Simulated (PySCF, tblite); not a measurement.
# C₃H₇GeN+ (doublet): geometry, infrared bands and EPR parameters

Aim: predict the infrared bands and EPR parameters of C₃H₇GeN+ (doublet) (`[H]/N=C/[CH+][CH][GeH3]`).

Computed with tblite 0.8.0 and PySCF 2.14.0, with density-fitted response routines of our own, on a single molecule in the gas phase. Atoms count from 0, in the outputs and in this text.

### 1 The starting structure

12 atoms, charge 1, multiplicity 2; geometry from: force field or distance geometry start.

Bonds of the start (Å): N0–C1 1.27, C1–C2 1.46, C2–C3 1.48, C3–Ge4 1.93, N0–H5 1.04, C1–H6 1.09, C2–H7 1.10, C3–H8 1.11, Ge4–H9 1.55, Ge4–H10 1.53, Ge4–H11 1.57.

### 2 Relaxing the molecule with GFN2-xTB

What the job is given:

```
{"job": {"kind": "relax", "xc": "GFN2-xTB", "basis": "xTB"}, "charge": 1, "multiplicity": 2}
N      2.160100     1.253700    -0.199800
C      1.836800     0.046400     0.009500
C      0.623400    -0.583900    -0.515900
C     -0.525600    -0.926900     0.354500
Ge    -2.134900     0.076100     0.003600
H      3.037400     1.606100     0.223200
H      2.468700    -0.608800     0.615400
H      0.588600    -0.764300    -1.597100
H     -0.264000    -1.006700     1.425400
H     -2.009200     0.936100    -1.284100
H     -2.500800     0.923900     1.229600
H     -3.279200    -0.952300    -0.290500
```

The run is started by

```sh
$ OMP_NUM_THREADS=1 python probes_run.py task.json out
```

One launch serves the whole session: the jobs run in the order shown.

Standard output:

```text
step      E/eV     max force
  0    -386.93960    5.140
  1    -387.41996    1.644
  2    -387.49838    2.061
  3    -387.57807    0.786
  4    -387.61616    0.680
  5    -387.66042    0.783
  6    -387.68899    0.725
  7    -387.71986    0.421
  8    -387.73568    0.360
  9    -387.75043    0.370
 10    -387.76465    0.360
 11    -387.77919    0.276
 12    -387.78954    0.230
 13    -387.79703    0.230
 14    -387.80359    0.242
 15    -387.81088    0.254
 16    -387.82046    0.299
 17    -387.83294    0.294
 18    -387.84823    0.388
 19    -387.86907    0.438
 20    -387.89858    0.644
 21    -387.93199    0.617
 22    -387.95521    0.376
 23    -387.97293    0.356
 24    -387.99009    0.273
 25    -387.99840    0.233
 26    -388.00485    0.216
 27    -388.01087    0.294
 28    -388.01703    0.268
 29    -388.02488    0.186
 30    -388.02977    0.235
 31    -388.03509    0.203
 32    -388.03885    0.163
 33    -388.04157    0.140
 34    -388.04368    0.167
 35    -388.04553    0.144
 36    -388.04699    0.109
 37    -388.04803    0.085
 38    -388.04902    0.079
 39    -388.05011    0.098
 40    -388.05109    0.072
 41    -388.05174    0.060
 42    -388.05208    0.050
 43    -388.05229    0.042
 44    -388.05252    0.047
 45    -388.05288    0.054
 46    -388.05343    0.081
 47    -388.05410    0.084
 48    -388.05471    0.063
 49    -388.05516    0.055
 50    -388.05552    0.057
 51    -388.05588    0.061
 52    -388.05625    0.049
 53    -388.05654    0.047
 54    -388.05675    0.045
 55    -388.05698    0.069
 56    -388.05730    0.079
 57    -388.05776    0.063
 58    -388.05830    0.070
 59    -388.05885    0.078
 60    -388.05945    0.096
 61    -388.06013    0.110
 62    -388.06074    0.080
 63    -388.06119    0.052
 64    -388.06155    0.051
 65    -388.06197    0.070
 66    -388.06257    0.091
 67    -388.06327    0.080
 68    -388.06381    0.069
 69    -388.06413    0.057
 70    -388.06435    0.071
 71    -388.06475    0.085
 72    -388.06556    0.106
 73    -388.06757    0.218
 74    -388.06935    0.145
 75    -388.07165    0.185
 76    -388.07365    0.114
 77    -388.07466    0.150
 78    -388.07671    0.132
 79    -388.07878    0.136
 80    -388.08162    0.174
 81    -388.08339    0.133
 82    -388.08533    0.131
 83    -388.08940    0.165
 84    -388.09086    0.131
 85    -388.09181    0.099
 86    -388.09254    0.083
 87    -388.09338    0.105
 88    -388.09435    0.180
 89    -388.09517    0.162
 90    -388.09589    0.266
 91    -388.09664    0.162
 92    -388.09737    0.048
 93    -388.09769    0.052
 94    -388.09794    0.038
 95    -388.09817    0.039
 96    -388.09843    0.043
 97    -388.09869    0.049
 98    -388.09899    0.054
 99    -388.09936    0.062
100    -388.09959    0.107
101    -388.09989    0.027
102    -388.09996    0.021
103    -388.10001    0.017
104    -388.10004    0.016
105    -388.10013    0.028
106    -388.10026    0.038
107    -388.10046    0.040
108    -388.10064    0.026
109    -388.10075    0.018
110    -388.10080    0.018
111    -388.10084    0.019
112    -388.10090    0.026
113    -388.10099    0.041
114    -388.10111    0.042
115    -388.10126    0.068
116    -388.10145    0.033
117    -388.10166    0.043
118    -388.10180    0.028
119    -388.10189    0.026
120    -388.10202    0.034
121    -388.10225    0.047
122    -388.10269    0.076
123    -388.10333    0.091
124    -388.10402    0.077
125    -388.10454    0.044
126    -388.10471    0.061
127    -388.10480    0.028
128    -388.10490    0.037
129    -388.10500    0.062
130    -388.10512    0.040
131    -388.10523    0.038
132    -388.10541    0.041
133    -388.10550    0.033
134    -388.10555    0.027
135    -388.10557    0.014
136    -388.10559    0.006
```

Along the way: (not every step is listed)

| step | energy from step 0 (eV) | largest force (eV/Å) |
| --- | --- | --- |
| 0 | 0.0000 | 5.1404 |
| 1 | -0.4804 | 1.6439 |
| 2 | -0.5588 | 2.0613 |
| 3 | -0.6385 | 0.7862 |
| 4 | -0.6766 | 0.6801 |
| 5 | -0.7208 | 0.7834 |
| 6 | -0.7494 | 0.7252 |
| 7 | -0.7803 | 0.4208 |
| 8 | -0.7961 | 0.3596 |
| 20 | -0.9590 | 0.6444 |
| 32 | -1.0993 | 0.1635 |
| 44 | -1.1129 | 0.0474 |
| 56 | -1.1177 | 0.0793 |
| 68 | -1.1242 | 0.0692 |
| 80 | -1.1420 | 0.1739 |
| 92 | -1.1578 | 0.0478 |
| 104 | -1.1604 | 0.0156 |
| 116 | -1.1619 | 0.0333 |
| 128 | -1.1653 | 0.0371 |
| 131 | -1.1656 | 0.0382 |
| 132 | -1.1658 | 0.0414 |
| 133 | -1.1659 | 0.0333 |
| 134 | -1.1660 | 0.0266 |
| 135 | -1.1660 | 0.0141 |
| 136 | -1.1660 | 0.0064 |

Distances of close pairs at the start and the end, largest changes first:

| bond | before (Å) | after (Å) | change (Å) |
| --- | --- | --- | --- |
| C2–C3 | 1.482 | 1.316 | -0.166 |
| C3–Ge4 | 1.928 | 2.019 | +0.091 |
| Ge4–H11 | 1.566 | 1.495 | -0.071 |
| Ge4–H9 | 1.554 | 1.490 | -0.064 |
| Ge4–H10 | 1.535 | 1.495 | -0.040 |
| N0–C1 | 1.267 | 1.230 | -0.037 |
| N0–H5 | 1.036 | 1.007 | -0.029 |
| C3–H8 | 1.105 | 1.082 | -0.024 |

The end geometry stands in the next job.

### 3 Harmonic vibrations with GFN2-xTB

What the job is given:

```
{"job": {"kind": "ir", "xc": "GFN2-xTB", "basis": "xTB"}, "charge": 1, "multiplicity": 2}
N      2.801522     0.660480    -0.505020
C      1.941275     0.105359     0.177451
C      0.509415     0.179978    -0.188445
C     -0.487622    -0.370492     0.470494
Ge    -2.396180    -0.173783    -0.158127
H      3.803607     0.726924    -0.428008
H      2.134780    -0.476590     1.086490
H      0.346316     0.758221    -1.092372
H     -0.387807    -0.956283     1.374259
H     -2.387362     0.644378    -1.403237
H     -3.056559     0.493920     1.004952
H     -2.820186    -1.592799    -0.364463
```

Standard output:

```text
mode    cm-1     km/mol
  1      61.4      0.87
  2      96.4      0.03
  3     123.7      0.87
  4     159.6      8.12
  5     258.1      1.71
  6     350.0      3.74
  7     415.6     15.81
  8     478.9     25.02
  9     588.2    160.68
 10     616.6    166.21
 11     688.1    340.78
 12     717.4     75.33
 13     735.9    402.26
 14     754.1     77.60
 15     794.0    108.90
 16     826.8      0.17
 17     910.0     58.90
 18     984.8     70.44
 19    1049.7     87.66
 20    1177.8     15.06
 21    1207.6      0.43
 22    1598.5      8.42
 23    1783.5    176.56
 24    1993.1     53.24
 25    2062.5     92.38
 26    2116.7    233.95
 27    2835.8     34.76
 28    3004.5      9.48
 29    3030.0      1.47
 30    3435.2    353.48
```

The strongest bands and the atoms that carry them (share of the mass-weighted mode):

| cm⁻¹ | km/mol | atoms |
| --- | --- | --- |
| 588 | 160.7 | C3 57 %, H8 17 % |
| 617 | 166.2 | H5 53 %, H7 15 % |
| 688 | 340.8 | H9 27 %, H10 26 %, H11 26 %, H5 15 % |
| 736 | 402.3 | H5 55 %, N0 12 % |
| 794 | 108.9 | H9 57 %, H11 19 %, H10 19 % |
| 1784 | 176.6 | C1 51 %, N0 40 % |
| 2117 | 233.9 | H9 83 % |
| 3435 | 353.5 | H5 93 % |

### 4 g tensor and hyperfine couplings: B3LYP/def2-TZVP-core+pcH-1

Same as in step 3 but for these lines:

```diff
@@ -1,2 +1,2 @@
-{"job": {"kind": "ir", "xc": "GFN2-xTB", "basis": "xTB"}, "charge": 1, "multiplicity": 2}
+{"job": {"kind": "epr", "basis": "pcH-1"}, "charge": 1, "multiplicity": 2}
 N      2.801522     0.660480    -0.505020
```

Level: UKS B3LYP, def2-TZVP-core on Ge, pcH-1 on C H N, non-relativistic, mean-field spin-orbit, GIAO.

Standard output:

```text
UKS, coarse grid
  cycle   1  E = -2249.88425000  |g| = 1.33e+00
  cycle   2  E = -2249.74944606  |g| = 9.38e-01
  cycle   3  E = -2249.71542388  |g| = 7.00e-01
  cycle   4  E = -2249.87452080  |g| = 4.31e-01
  cycle   5  E = -2249.95940404  |g| = 1.15e-01
  cycle   6  E = -2249.96626355  |g| = 4.66e-02
  cycle   7  E = -2249.96735922  |g| = 2.20e-02
  cycle   8  E = -2249.96755612  |g| = 1.55e-02
  cycle   9  E = -2249.96770806  |g| = 9.06e-03
  cycle  10  E = -2249.96777915  |g| = 2.57e-03
  cycle  11  E = -2249.96778739  |g| = 9.92e-04
UKS, final grid
  cycle   1  E = -2249.96779769  |g| = 1.57e-03
  cycle   2  E = -2249.96778866  |g| = 4.23e-03
  cycle   3  E = -2249.96779920  |g| = 6.58e-04
  cycle   4  E = -2249.96779941  |g| = 1.58e-04
  cycle   5  E = -2249.96779947  |g| = 1.75e-04
  cycle   6  E = -2249.96779952  |g| = 4.36e-05
  cycle   7  E = -2249.96779952  |g| = 1.33e-05
E = -2249.96779952 Eh   <S^2> = 0.7582 (exact 0.7500)
g shifts (ppm)      1          2          3
  rmc          -211       -211       -211
  gc             11         35         22
  oz_so          35       4347      16517
  total        -161       4172      16332
hyperfine (MHz)  atom isotope    a_iso     a_fc   dipolar eigenvalues
    0   14N     123.39     123.02    -35.69    -26.27     61.96
    1   13C       5.56       5.64    -18.68      1.80     16.88
    2   13C      16.40      16.99    -11.61     -9.09     20.71
    3   13C      -2.39      -2.79    -11.37     -3.01     14.39
    4  73Ge       1.46       1.61     -4.38      2.09      2.28
    5    1H     100.32     100.18    -35.79    -18.64     54.42
    6    1H     286.58     286.55     -6.73     -3.59     10.32
    7    1H      32.85      32.93     -7.61      0.93      6.69
    8    1H      15.47      15.41     -3.86     -0.59      4.44
    9    1H      -2.08      -2.11     -1.23     -0.19      1.41
   10    1H      11.97      11.94     -0.91      0.21      0.70
   11    1H      12.86      12.84     -0.91      0.21      0.70
```

Wall time 1.8 min (1 thread of Arm Neoverse V2, shared host); peak memory 0.95 GiB.

Principal g values 2.00216, 2.00649, 2.01865; g(iso) = 2.00910, against 2.00232 for a free electron.

Mean a(iso) over the nuclei that a row names, and the largest dipolar term of the row (other rows stand at the frozen geometry):

| nuclei | isotope | a(iso) (MHz) | a(iso) (G, at g = 2.0023) | largest dipolar term (MHz) |
| --- | --- | --- | --- | --- |
| H6 | 1H | 286.6 | 102.3 | 10.3 |
| N0 | 14N | 123.4 | 44.0 | 62.0 |
| H5 | 1H | 100.3 | 35.8 | 54.4 |
| H7 | 1H | 32.9 | 11.7 | -7.6 |
| C2 | 13C | 16.4 | 5.9 | 20.7 |
| H8 | 1H | 15.5 | 5.5 | 4.4 |
| H9, H10, H11 | 1H | 7.6 | 2.7 | 1.4 |
| C1 | 13C | 5.6 | 2.0 | -18.7 |
| C3 | 13C | -2.4 | -0.9 | 14.4 |
| Ge4 | 73Ge | 1.5 | 0.5 | -4.4 |

Mulliken spin populations:

| atom | value (e) |
| --- | --- |
| N0 | 0.77 |
| C1 | -0.08 |
| C2 | 0.08 |
| C3 | 0.02 |
| Ge4 | 0.03 |
| H5 | 0.03 |
| H6 | 0.12 |
| H7 | 0.02 |
| H8 | 0.01 |
| H9 | 0.00 |
| H10 | 0.01 |
| H11 | 0.01 |

In first order the couplings over 0.8 MHz of 1H, 14N give 192 distinct lines over 251.5 G, if the averaged nuclei exchange fast; the same motion can average rows kept apart here too.

Orbitals, density, ELF and potential are computed afterwards from the orbital file.

ELF in a plane through or near 10 of the atoms.

Values, 10 rows by 14 columns:
```
0.00 0.00 0.00 0.00 0.00 0.00 0.00 0.00 0.00 0.00 0.00 0.00 0.00 0.00
0.00 0.00 0.00 0.00 0.00 0.00 0.00 0.00 0.00 0.00 0.00 0.00 0.00 0.00
0.00 0.00 0.00 0.00 0.26 0.22 0.04 0.96 0.56 0.00 0.00 0.00 0.00 0.00
0.00 0.00 0.00 0.02 0.97 0.99 0.04 0.99 0.74 0.04 0.10 0.02 0.00 0.00
0.00 0.00 0.06 0.09 0.55 0.62 0.37 0.25 0.86 0.17 0.38 0.10 0.00 0.00
0.00 0.00 0.92 0.95 0.63 0.57 0.63 0.72 0.75 0.67 0.19 0.12 0.00 0.00
0.00 0.00 0.70 0.83 0.81 0.05 0.99 0.73 0.25 0.62 0.52 0.04 0.00 0.00
0.00 0.00 0.00 0.17 0.55 0.01 0.99 0.59 0.62 1.00 0.99 0.04 0.00 0.00
0.00 0.00 0.00 0.00 0.00 0.00 0.01 0.00 0.15 0.90 0.52 0.00 0.00 0.00
0.00 0.00 0.00 0.00 0.00 0.00 0.00 0.00 0.00 0.00 0.00 0.00 0.00 0.00
```
The map spans 12.9 Å across and 8.6 Å up, centred on the molecule. Atoms in the plane (x, y in Å): N0 (-2.9, -0.6), C1 (-1.9, 0.2), C2 (-0.5, -0.2), C3 (0.5, 0.6), Ge4 (2.4, -0.2), H5 (-3.9, -0.5), H6 (-2.1, 1.3), H7 (-0.4, -1.3), H8 (0.5, 1.6), H9 (2.3, -1.7).

On the surface of density 0.002 e/bohr³ the electrostatic potential runs from 3.38 to 7.06 V.

The spin density lies nearest to N0 58 %; H6 10 %; H5 7 %; C1, C2 about 7 % each (both signs).

### 5 Summary of results

| quantity | value |
| --- | --- |
| strongest single infrared mode (GFN2-xTB) | 736 cm⁻¹, 402 km/mol |
| zero-point energy (GFN2-xTB) | 49.8 kcal/mol |
| g(iso) (B3LYP) | 2.00910 |
| ⟨S²⟩ | 0.758 (exact 0.75) |
| largest a(iso) (averaged by class) | 1H on H6, 286.6 MHz |

**Reading.** The optimisation took 136 steps and gained 1.166 eV; among the close pairs (by a distance rule), C2–C3 changed most, from 1.482 to 1.316 Å. No mode is imaginary among the 30: a minimum at this level. The strongest single mode, at 736 cm⁻¹, moves mainly H5. Unscaled tight-binding wavenumbers are off by several per cent, some by more. Its intensities can rank the bands wrongly. N0 carries the largest spin population, 0.77 e. The isotropic g lies 6.8 ppt above the free-electron value. The hyperfine terms hold no scalar relativity, which the heavier nuclei need. These values are for one conformer; the search (at its own cheap level) found 2 more, at 0.01, 0.09 kcal/mol (those within 0.05 may be mirror or relabelled copies), and measured spectra average over such forms.
